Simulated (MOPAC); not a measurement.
# GaH5O (SMILES [OH2+][GaH3-]): MNDO

Aim: the vertical ionisation energy of GaH5O at MNDO, from 2 runs. 

The results are computed with MOPAC 23.2.5.

1 further run of the same task is left out (set aside as unsound or not needed).

**1. The system as given**

The species is GaH5O (7 atoms), meant as a singlet with charge 0. SMILES: `[OH2+][GaH3-]`. The shape was relaxed beforehand at MNDO.

Bond lengths: O1–Ga2 2.041 Å, O1–H3 0.945 Å, O1–H4 0.945 Å, Ga2–H5 1.566 Å, Ga2–H6 1.566 Å, Ga2–H7 1.569 Å. Angles: O1–Ga2–H5 97.7°, O1–Ga2–H6 97.7°, O1–Ga2–H7 95.3°, Ga2–O1–H3 114.0°, Ga2–O1–H4 114.0°, H5–Ga2–H6 119.9°, H5–Ga2–H7 117.9°, H6–Ga2–H7 117.9°, H3–O1–H4 108.9°.

**2. The harmonic vibrations at MNDO**

File job.mop:

```
MNDO THERMO FORCE SINGLET AUX(PRECISION=6) T=10M THREADS=1
MNDO frequencies
[OH2+][GaH3-]
O     -0.280873 +1    -1.106155 +1    -0.105384 +1
Ga     0.148492 +1     0.888833 +1    -0.122635 +1
H     -0.458618 +1    -1.453427 +1     0.755530 +1
H      0.374502 +1    -1.643719 +1    -0.523531 +1
H      0.313849 +1     1.054770 +1    -1.671020 +1
H     -1.156804 +1     1.390809 +1     0.582054 +1
H      1.450001 +1     0.765511 +1     0.745224 +1
```

The run is started by

```console
mopac job.mop
```

job.out, cut to the lines that bear on the results:

```text
MOPAC v23.2.5
MNDO CALCULATION RESULTS
[...]
           Empirical Formula: H5 O Ga  =     7 atoms
      MOLECULAR POINT GROUP   :   Cs
[...]
 DIPOLE           X         Y         Z       TOTAL
 POINT-CHG.    -3.054     0.224     0.438     3.093
 HYBRID        -0.794     0.303     0.594     1.037
 SUM           -3.847     0.527     1.032     4.018
          GRADIENT NORM =   0.03739
[...]
          ZERO POINT ENERGY      27.502 KCAL/MOL
[...]
 FREQUENCY            59.39         O 1 -- H 4         +45.4% (999.0%)      1.3%
[...]
 FREQUENCY           443.72         Ga2 -- H 7         +40.6% ( 76.6%)      2.5%
[...]
 FREQUENCY          1506.20         Ga2 -- H 6         +33.9% ( 56.6%)     99.3%
[...]
 FREQUENCY          1905.80         O 1 -- H 4         +48.2% ( 55.4%)      3.2%
[...]
 FREQUENCY          4012.32         O 1 -- H 3         +49.7% ( 71.8%)     97.1%
[...]
 FREQUENCY          4050.40         O 1 -- H 4         +49.9% ( 69.7%)     98.1%
[...]
   TEMP. (K)   PARTITION FUNCTION   H.O.F.    ENTHALPY  HEAT CAPACITY ENTROPY
                                   KCAL/MOL   CAL/MOLE    CAL/K/MOL  CAL/K/MOL
 298.00  VIB.     0.6785D+01                  1373.7899    10.5841     8.4149
         ROT.     0.1536D+05                   888.2803     2.9808    22.1363
         INT.     0.1042D+06                  2262.0702    13.5649    30.5513
         TRA.     0.8361D+27                  1480.4672     4.9680    39.4272
         TOT.                       13.561    3742.5374    18.5329    69.9785
 200.00  VIB.     0.3316D+01                   536.3669     6.3186     5.0640
         ROT.     0.8444D+04                   596.1613     2.9808    20.9477
[...]
           FORCE CONSTANT IN CARTESIAN COORDINATES (Millidynes/A)
    ATOM   CHEMICAL       X               Y               Z
   NUMBER   SYMBOL  FORCE CONSTANT  FORCE CONSTANT  FORCE CONSTANT
      1       O        6.759260       10.254633        5.693346
      2      Ga        3.330449        2.707659        2.626639
      3       H        1.946461        7.748772        0.597595
      4       H        1.946407        3.451871        4.894549
      5       H        0.208665        1.240304        0.192282
      6       H        0.208662        0.513229        0.919361
      7       H        0.213209        0.416651        1.035197
[...]
 * JOB ENDED NORMALLY *
[...]
```

It took 0.08 s on 1 thread of Arm Neoverse V2, shared host.

**3. The doublet cation: the energy at MNDO**

File run.mop:

```
MNDO DOUBLET CHARGE=1 DISP 1SCF AUX(PRECISION=9) THREADS=1


O     -0.280873 +1    -1.106155 +1    -0.105384 +1
Ga     0.148492 +1     0.888833 +1    -0.122635 +1
H     -0.458618 +1    -1.453427 +1     0.755530 +1
H      0.374502 +1    -1.643719 +1    -0.523531 +1
H      0.313849 +1     1.054770 +1    -1.671020 +1
H     -1.156804 +1     1.390809 +1     0.582054 +1
H      1.450001 +1     0.765511 +1     0.745224 +1
```

The run is started by

```console
mopac run.mop
```

run.out, cut to the lines that bear on the results:

```text
MOPAC v23.2.5
MNDO CALCULATION RESULTS
[...]
           Empirical Formula: H5 O Ga  =     7 atoms
      MOLECULAR POINT GROUP   :   Cs
[...]
     SCF FIELD WAS ACHIEVED
[...]
                              SUM =        245.96837 KCAL/MOL = FINAL HEAT OF FORMATION
          TOTAL ENERGY            =       -439.84105 EV
          ELECTRONIC ENERGY       =       -917.50453 EV
          CORE-CORE REPULSION     =        477.66348 EV
          COSMO AREA              =         86.89 SQUARE ANGSTROMS
          COSMO VOLUME            =         68.13 CUBIC ANGSTROMS
          IONIZATION POTENTIAL    =         17.467352 EV
          ALPHA SOMO LUMO (EV)    =        -17.522 -6.745
          BETA  SOMO LUMO (EV)    =        -17.467 -9.249
          NO. OF ALPHA ELECTRONS  =          7
          NO. OF BETA  ELECTRONS  =          6
          MOLECULAR WEIGHT        =         90.7739         POINT GROUP:  Cs
[...]
                             CARTESIAN COORDINATES
   1    O       -0.280873000    -1.106155000    -0.105384000
   2   Ga        0.148492000     0.888833000    -0.122635000
   3    H       -0.458618000    -1.453427000     0.755530000
   4    H        0.374502000    -1.643719000    -0.523531000
   5    H        0.313849000     1.054770000    -1.671020000
   6    H       -1.156804000     1.390809000     0.582054000
   7    H        1.450001000     0.765511000     0.745224000
           Empirical Formula: H5 O Ga  =     7 atoms
      MOLECULAR POINT GROUP   :   Cs
[...]
              NET ATOMIC CHARGES AND DIPOLE CONTRIBUTIONS
  ATOM NO.   TYPE          CHARGE      No. of ELECS.   s-Pop       p-Pop
    1          O          -0.276931        6.2769     1.73891     4.53802
    2         Ga           0.549909        2.4501     1.17991     1.27018
    3          H           0.244914        0.7551     0.75509
    4          H           0.250075        0.7499     0.74993
    5          H           0.027402        0.9726     0.97260
    6          H           0.111008        0.8890     0.88899
    7          H           0.093622        0.9064     0.90638
 DIPOLE           X         Y         Z       TOTAL
 POINT-CHG.     0.415    -0.990     1.049     1.501
 HYBRID         0.310    -0.923     0.495     1.092
 SUM            0.725    -1.913     1.544     2.563
[...]
                    (S**2)  =    1.055948
[...]
 * JOB ENDED NORMALLY *
[...]
```

Wall time 0.08 s (1 thread of Arm Neoverse V2, shared host).

**4. Summary of results**

At MNDO:

| quantity | value |
| --- | --- |
| run 2, MNDO: heat of formation | 13.6 kcal/mol |
| run 2, MNDO: lowest harmonic wavenumber | 59 cm⁻¹ |
| run 2, MNDO: highest harmonic wavenumber | 4050 cm⁻¹ |
| run 2, MNDO: zero-point energy | 115.1 kJ/mol |
| doublet cation: total energy | -16.16386 Eh |
| doublet cation: HOMO energy (over α and β) | -17.47 eV |
| doublet cation: LUMO energy (over α and β) | -9.25 eV |
| doublet cation: heat of formation | 246.0 kcal/mol |
| doublet cation: ⟨S²⟩ | 1.056 |
| vertical ionisation energy (to the doublet cation) | 10.078 eV |

The vertical ionisation energy comes to 10.08 eV (972 kJ/mol). All 15 modes (run 2, MNDO) are real, so the shape is a minimum at this level. ⟨S²⟩ (doublet cation) is 1.06 where a pure doublet has 0.75: the reference is spin-contaminated.
